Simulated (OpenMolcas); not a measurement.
# A workflow on CH2BCl2F (SMILES FB(Cl)CCl)

We compute the energy (HF/ANO-RCC-MB), then the energy (CASSCF(2,2)/ANO-RCC-VDZP), then the energy along one coordinate (CASPT2(2,2)/ANO-RCC-VDZP), then the energy along one coordinate (SC-NEVPT2(2,2)/ANO-RCC-VDZP), then an energy scan (MC-PDFT[tPBE](2,2)/ANO-RCC-VDZP) of CH2BCl2F. 

Program for the calculation: OpenMolcas 26.06.

### Step 1. The molecule

The species is CH2BCl2F (7 atoms), meant as a singlet with charge 0. As SMILES, `FB(Cl)CCl`. The shape is that of a PBE0-D4/def2-TZVP optimisation. This is one conformer, not always the lowest.

Bond lengths: F1–B2 1.315 Å, B2–Cl3 1.747 Å, B2–C4 1.569 Å, C4–Cl5 1.795 Å, C4–H6 1.089 Å, C4–H7 1.087 Å. Angles: F1–B2–Cl3 118.1°, F1–B2–C4 120.1°, Cl3–B2–C4 121.8°, B2–C4–Cl5 103.6°, B2–C4–H6 113.2°, B2–C4–H7 114.4°, Cl5–C4–H6 107.3°, Cl5–C4–H7 107.4°, H6–C4–H7 110.3°.

### Step 2. The energy at HF/ANO-RCC-MB (DKH2) (run 1)

The input, geom.xyz:

```xyz
7

F      1.449400    -0.768200     1.018700
B      0.354900    -0.746900     0.290100
Cl    -0.248500    -2.263700    -0.333500
C     -0.356700     0.616100    -0.021200
Cl     0.484700     1.203800    -1.493400
H     -0.209600     1.364300     0.756900
H     -1.413000     0.526600    -0.263300
```

The input, step1.input:

```
>>> EXPORT MOLCAS_PRINT=2

&GATEWAY
  Coord = geom.xyz
  Basis = ANO-RCC-MB
  Group = NoSym

&SEWARD

&SCF
  PrOrbitals = 0

&LOCALISATION
  Occupied
  Freeze
  Pipek-Mezey

&LOCALISATION
  FileOrb = $Project.LocOrb
  Virtual
  Pipek-Mezey
```

On the command line:

```
$ export MOLCAS_MEM=1860
$ pymolcas step1.input > step1.log
```

Log:

```text
--- Start Module: gateway ---
[...]
--- Stop Module: gateway /rc=_RC_ALL_IS_WELL_ ---
[...]
      Basis functions           35
[...]
       Convergence after  10 Iterations
[...]
::    Total SCF energy                              -1085.0078122000
[...]
      Total spin, S                                     0.0000000000
[...]
      Total electronic charge=   56.000000
      Total            charge=   -0.000000
[...]
      Dipole Moment (debye):
      Origin of the operator (angstrom)=    0.2965   -0.4439   -0.3606
                   X= -1.5330E+00               Y=  9.4783E-01               Z=  1.1676E+00           Total=  2.1475E+00
      Quadrupole Moment (debye*angstrom):
[...]
--- Start Module: localisation ---
[...]
--- Stop Module: localisation /rc=_RC_ALL_IS_WELL_ ---
--- Start Module: localisation ---
[...]
--- Stop Module: localisation /rc=_RC_ALL_IS_WELL_ ---
[...]
```

Run time: 2.5 s. Hardware: 1 thread of Intel Xeon 6975P-C (Granite Rapids), shared host; peak memory 0.38 GiB.

### Step 3. A single-point energy at CASSCF(2,2)/ANO-RCC-VDZP (DKH2, RICD fitting) (run 2)

geom.xyz is that of step 2.

The input, step2.input:

```
* CH2BCl2F CASSCF

&gateway
  coord=geom.xyz
  basis=ANO-RCC-MB
  group=NoSym

&seward

&rasscf
  fileorb=$CurrDir/step1.LocOrb
  alter=2
  1 18 28
  1 29 32
  spin=1
  nactel=2 0 0
  inactive=27
  ras2=2
  orblisting=Nothing
>>> COPY $Project.RunFile RUNFIL1
>>> COPY $Project.RasOrb INPORB

&gateway
  coord=geom.xyz
  basis=ANO-RCC-VDZP
  group=NoSym
  ricd

&seward
>>> COPY $Project.RunFile RUNFIL2

&expbas

&rasscf
  fileorb=$Project.ExpOrb
  spin=1
  nactel=2 0 0
  inactive=27
  ras2=2
  orblisting=Nothing
  orbappear=Compact
```

On the command line:

```
$ export MOLCAS_MEM=1860
$ pymolcas step2.input > step2.log
```

Log:

```text
--- Start Module: gateway ---
[...]
--- Stop Module: gateway /rc=_RC_ALL_IS_WELL_ ---
[...]
      Basis functions           35
[...]
      Number of active orbitals                  2
[...]
      Spin quantum number                      0.0
[...]
      Active orbitals                            2
[...]
      Number of CSFs                             3
[...]
      Number of root(s) required                 1
[...]
      Convergence after 14 iterations
[...]
      printout of CI-coefficients larger than  0.05 for root  1
      energy=   -1085.017880
      conf/sym  11     Coeff  Weight
             1  20   0.99762 0.99525
             3  02  -0.06892 0.00475
      Natural orbitals and occupation numbers for root  1
      sym 1:   1.990501   0.009499
      ************************************************************************************************************************
      *                                                    Final results                                                     *
[...]
::    RASSCF root number  1 Total energy:  -1085.01787983
[...]
      Basis functions           88
[...]
--- Start Module: expbas ---
[...]
--- Stop Module: expbas /rc=_RC_ALL_IS_WELL_ ---
--- Start Module: rasscf ---
[...]
      Convergence after 19 iterations
[...]
      Natural orbitals and occupation numbers for root  1
      sym 1:   1.987874   0.012126
      ************************************************************************************************************************
      *                                                    Final results                                                     *
[...]
::    RASSCF root number  1 Total energy:  -1085.30779969
[...]
      Total electronic charge=   56.000000
      Total            charge=   -0.000000
[...]
      Dipole Moment (debye):
      Origin of the operator (angstrom)=    0.2965   -0.4439   -0.3606
                   X= -1.6464E+00               Y=  6.2664E-01               Z=  1.1454E+00           Total=  2.1012E+00
      Quadrupole Moment (debye*angstrom):
[...]
--- Stop Module: rasscf /rc=_RC_ALL_IS_WELL_ ---
[...]
```

Run time: 8.4 s. Hardware: 1 thread of Intel Xeon 6975P-C (Granite Rapids), shared host; peak memory 0.38 GiB.

### Step 4. An energy scan at CASPT2(2,2)/ANO-RCC-VDZP (DKH2, RICD fitting, ipea shift 0.25 Eh, pt2 variant SS) (run 3)

The input, step3.input:

```
>>> COPY $CurrDir/step2.RasOrb $Project.RasOrb
>>> ForEach K in (1, 2, 3, 4, 5, 6, 7, 8, 9)
&GATEWAY
Coord=$CurrDir/point$K.xyz
Basis=ANO-RCC-VDZP
Group=NoSym
RICD
&SEWARD
&RASSCF
FileOrb=$Project.RasOrb
Spin=1
Nactel=2 0 0
Inactive=27
Ras2=2
OrbListing=Nothing
OrbAppear=Compact
&CASPT2
Imaginary=0.2
Frozen=13
>>> EndDo
```

On the command line:

```
$ export MOLCAS_MEM=1860
$ pymolcas step3.input > step3.log
```

Log:

```text
[...]
      Basis functions           88
[...]
      Number of active orbitals                  2
[...]
      Spin quantum number                      0.0
[...]
      Active orbitals                            2
[...]
      Number of CSFs                             3
[...]
      Number of root(s) required                 1
[...]
      Convergence after 34 iterations
[...]
      Natural orbitals and occupation numbers for root  1
      sym 1:   1.989430   0.010570
      ************************************************************************************************************************
      *                                                    Final results                                                     *
[...]
::    RASSCF root number  1 Total energy:  -1085.28688190
[...]
::    CASPT2 Root  1     Total energy:  -1085.96030386
[...]
      Convergence after 22 iterations
[...]
      Natural orbitals and occupation numbers for root  1
      sym 1:   1.987874   0.012126
      ************************************************************************************************************************
      *                                                    Final results                                                     *
[...]
      Convergence after 17 iterations
[...]
      Natural orbitals and occupation numbers for root  1
      sym 1:   1.858796   0.141204
      ************************************************************************************************************************
      *                                                    Final results                                                     *
[...]
      Convergence after 17 iterations
[...]
      Natural orbitals and occupation numbers for root  1
      sym 1:   1.661084   0.338916
      ************************************************************************************************************************
      *                                                    Final results                                                     *
[...]
      Convergence after 21 iterations
[...]
      Natural orbitals and occupation numbers for root  1
      sym 1:   1.336771   0.663229
      ************************************************************************************************************************
      *                                                    Final results                                                     *
[...]
::    RASSCF root number  1 Total energy:  -1085.09251619
[...]
::    CASPT2 Root  1     Total energy:  -1085.73128829
[...]
      Convergence after 24 iterations
[...]
::    RASSCF root number  1 Total energy:  -1085.08677568
[...]
::    CASPT2 Root  1     Total energy:  -1085.71924122
[...]
```

Wall time 60 s (1 thread of Intel Xeon 6975P-C (Granite Rapids), shared host); peak memory 0.083 GiB.

The scan, from its lowest point:

| B2–F1 (Å) | energy (kJ/mol) |
| --- | --- |
| 1.184 | 60.0 |
| 1.315 | 0.0 |
| 1.447 | 24.7 |
| 1.644 | 120.4 |
| 1.907 | 266.9 |
| 2.236 | 425.0 |
| 2.630 | 566.0 |
| 3.156 | 661.3 |
| 3.945 | 692.9 |

### Step 5. An energy scan at SC-NEVPT2(2,2)/ANO-RCC-VDZP (DKH2, RICD fitting, pt2 variant SC-NEVPT2) (run 4)

The input, step4.input:

```
>>> EXPORT MOLCAS_PRINT=2
>>> COPY $CurrDir/step2.RasOrb $Project.RasOrb
>>> ForEach K in (1, 2, 3, 4, 5, 6, 7, 8, 9)
&gateway
coord = $CurrDir/point$K.xyz
basis = ANO-RCC-VDZP
group = NoSym
ricd
&seward
&rasscf
fileorb = $Project.RasOrb
spin = 1
nactel = 2 0 0
inactive = 27
ras2 = 2
orblisting = Nothing
orbappear = Compact
&caspt2
sc-nevpt2
frozen = 13
>>> EndDo
```

On the command line:

```
$ export MOLCAS_MEM=1860
$ pymolcas step4.input > step4.log
```

Log:

```text
[...]
      Basis functions           88
[...]
      Number of active orbitals                  2
[...]
      Spin quantum number                      0.0
[...]
      Active orbitals                            2
[...]
      Number of CSFs                             3
[...]
      Number of root(s) required                 1
[...]
      Convergence after 34 iterations
[...]
      printout of CI-coefficients larger than  0.05 for root  1
      energy=   -1085.286882
      conf/sym  11     Coeff  Weight
             1  20   0.99735 0.99472
             3  02  -0.07270 0.00528
      Natural orbitals and occupation numbers for root  1
      sym 1:   1.989430   0.010570
      ************************************************************************************************************************
      *                                                    Final results                                                     *
[...]
::    RASSCF root number  1 Total energy:  -1085.28688190
[...]
      E2 (Variational):          -0.6697106214
[...]
::    SC-NEVPT2 Root  1     Total energy:  -1085.95648755
[...]
      Convergence after 22 iterations
[...]
      Natural orbitals and occupation numbers for root  1
      sym 1:   1.987874   0.012126
      ************************************************************************************************************************
      *                                                    Final results                                                     *
[...]
      Convergence after 17 iterations
[...]
      Natural orbitals and occupation numbers for root  1
      sym 1:   1.858796   0.141204
      ************************************************************************************************************************
      *                                                    Final results                                                     *
[...]
      Convergence after 17 iterations
[...]
      Natural orbitals and occupation numbers for root  1
      sym 1:   1.661084   0.338916
      ************************************************************************************************************************
      *                                                    Final results                                                     *
[...]
      Convergence after 21 iterations
[...]
::    RASSCF root number  1 Total energy:  -1085.09251619
[...]
::    SC-NEVPT2 Root  1     Total energy:  -1085.72521399
[...]
      Convergence after 24 iterations
[...]
::    RASSCF root number  1 Total energy:  -1085.08677568
[...]
      E2 (Variational):          -0.6270529125
[...]
      Reference weight:           0.81130
[...]
::    SC-NEVPT2 Root  1     Total energy:  -1085.71382860
[...]
```

Wall time 55 s (1 thread of Intel Xeon 6975P-C (Granite Rapids), shared host); peak memory 0.083 GiB.

The scan, from its lowest point:

| B2–F1 (Å) | energy (kJ/mol) |
| --- | --- |
| 1.184 | 63.1 |
| 1.315 | 0.0 |
| 1.447 | 19.9 |
| 1.644 | 109.9 |
| 1.907 | 254.6 |
| 2.236 | 418.4 |
| 2.630 | 571.5 |
| 3.156 | 670.3 |
| 3.945 | 700.2 |

### Step 6. The energy along one coordinate at MC-PDFT[tPBE](2,2)/ANO-RCC-VDZP (DKH2, RICD fitting) (run 5)

The input, step5.input:

```
* CH2BCl2F MC-PDFT
>>> COPY $CurrDir/step2.RasOrb $Project.RasOrb
>>> ForEach K in (1, 2, 3, 4, 5, 6, 7, 8, 9)

&gateway
  coord = $CurrDir/point$K.xyz
  basis = ANO-RCC-VDZP
  group = NoSym
  ricd

&seward

&rasscf
  fileorb = $Project.RasOrb
  spin = 1
  nactel = 2 0 0
  inactive = 27
  ras2 = 2
  orblisting = Nothing
  orbappear = Compact

&mcpdft
  ksdft = T:PBE
>>> EndDo
```

On the command line:

```
$ export MOLCAS_MEM=1860
$ pymolcas step5.input > step5.log
```

Log:

```text
--- Start Module: gateway ---
[...]
      Basis functions           88
[...]
      Number of active orbitals                  2
[...]
      Spin quantum number                      0.0
[...]
      Active orbitals                            2
[...]
      Number of CSFs                             3
[...]
      Number of root(s) required                 1
[...]
      Convergence after 34 iterations
[...]
      printout of CI-coefficients larger than  0.05 for root  1
      energy=   -1085.286882
      conf/sym  11     Coeff  Weight
             1  20   0.99735 0.99472
             3  02  -0.07270 0.00528
      Natural orbitals and occupation numbers for root  1
      sym 1:   1.989430   0.010570
      ************************************************************************************************************************
      *                                                    Final results                                                     *
[...]
::    RASSCF root number  1 Total energy:  -1085.28688190
[...]
::    MCPDFT root number  1 Total energy:  -1086.94479684
[...]
      Convergence after 22 iterations
[...]
      Natural orbitals and occupation numbers for root  1
      sym 1:   1.987874   0.012126
      ************************************************************************************************************************
      *                                                    Final results                                                     *
[...]
      Convergence after 17 iterations
[...]
      Natural orbitals and occupation numbers for root  1
      sym 1:   1.858796   0.141204
      ************************************************************************************************************************
      *                                                    Final results                                                     *
[...]
      Convergence after 17 iterations
[...]
      Natural orbitals and occupation numbers for root  1
      sym 1:   1.661084   0.338916
      ************************************************************************************************************************
      *                                                    Final results                                                     *
[...]
      Convergence after 21 iterations
[...]
::    RASSCF root number  1 Total energy:  -1085.09251619
[...]
::    MCPDFT root number  1 Total energy:  -1086.70919358
[...]
      Convergence after 24 iterations
[...]
::    RASSCF root number  1 Total energy:  -1085.08677568
[...]
      Total electronic charge=   56.000000
      Total            charge=   -0.000000
[...]
::    MCPDFT root number  1 Total energy:  -1086.69485526
[...]
```

Wall time 58 s (1 thread of Intel Xeon 6975P-C (Granite Rapids), shared host); peak memory 0.083 GiB.

The scan, from its lowest point:

| B2–F1 (Å) | energy (kJ/mol) |
| --- | --- |
| 1.184 | 58.7 |
| 1.315 | 0.0 |
| 1.447 | 22.6 |
| 1.644 | 113.8 |
| 1.907 | 253.5 |
| 2.236 | 405.7 |
| 2.630 | 558.2 |
| 3.156 | 677.3 |
| 3.945 | 715.0 |

### Step 7. Summary of results

| quantity | value |
| --- | --- |
| run 1, HF/ANO-RCC-MB: total energy | -1085.00781 Eh |
| run 1, HF/ANO-RCC-MB: dipole moment | 2.15 D |
| run 1, HF/ANO-RCC-MB: HOMO energy | -12.93 eV |
| run 1, HF/ANO-RCC-MB: LUMO energy | 1.43 eV |
| run 1, HF/ANO-RCC-MB: HOMO–LUMO gap | 14.36 eV |
| run 2, CASSCF(2,2)/ANO-RCC-VDZP: total energy | -1085.30780 Eh |
| run 2, CASSCF(2,2)/ANO-RCC-VDZP: dipole moment (CASSCF density) | 2.10 D |
| run 3, CASPT2(2,2)/ANO-RCC-VDZP: lowest energy of the scan | -1085.98315 Eh |
| run 4, SC-NEVPT2(2,2)/ANO-RCC-VDZP: lowest energy of the scan | -1085.98051 Eh |
| run 5, MC-PDFT[tPBE](2,2)/ANO-RCC-VDZP: lowest energy of the scan | -1086.96717 Eh |

What this shows: Mulliken charges (run 1, HF/ANO-RCC-MB) run from -0.49 on C4 to +0.74 on B2.
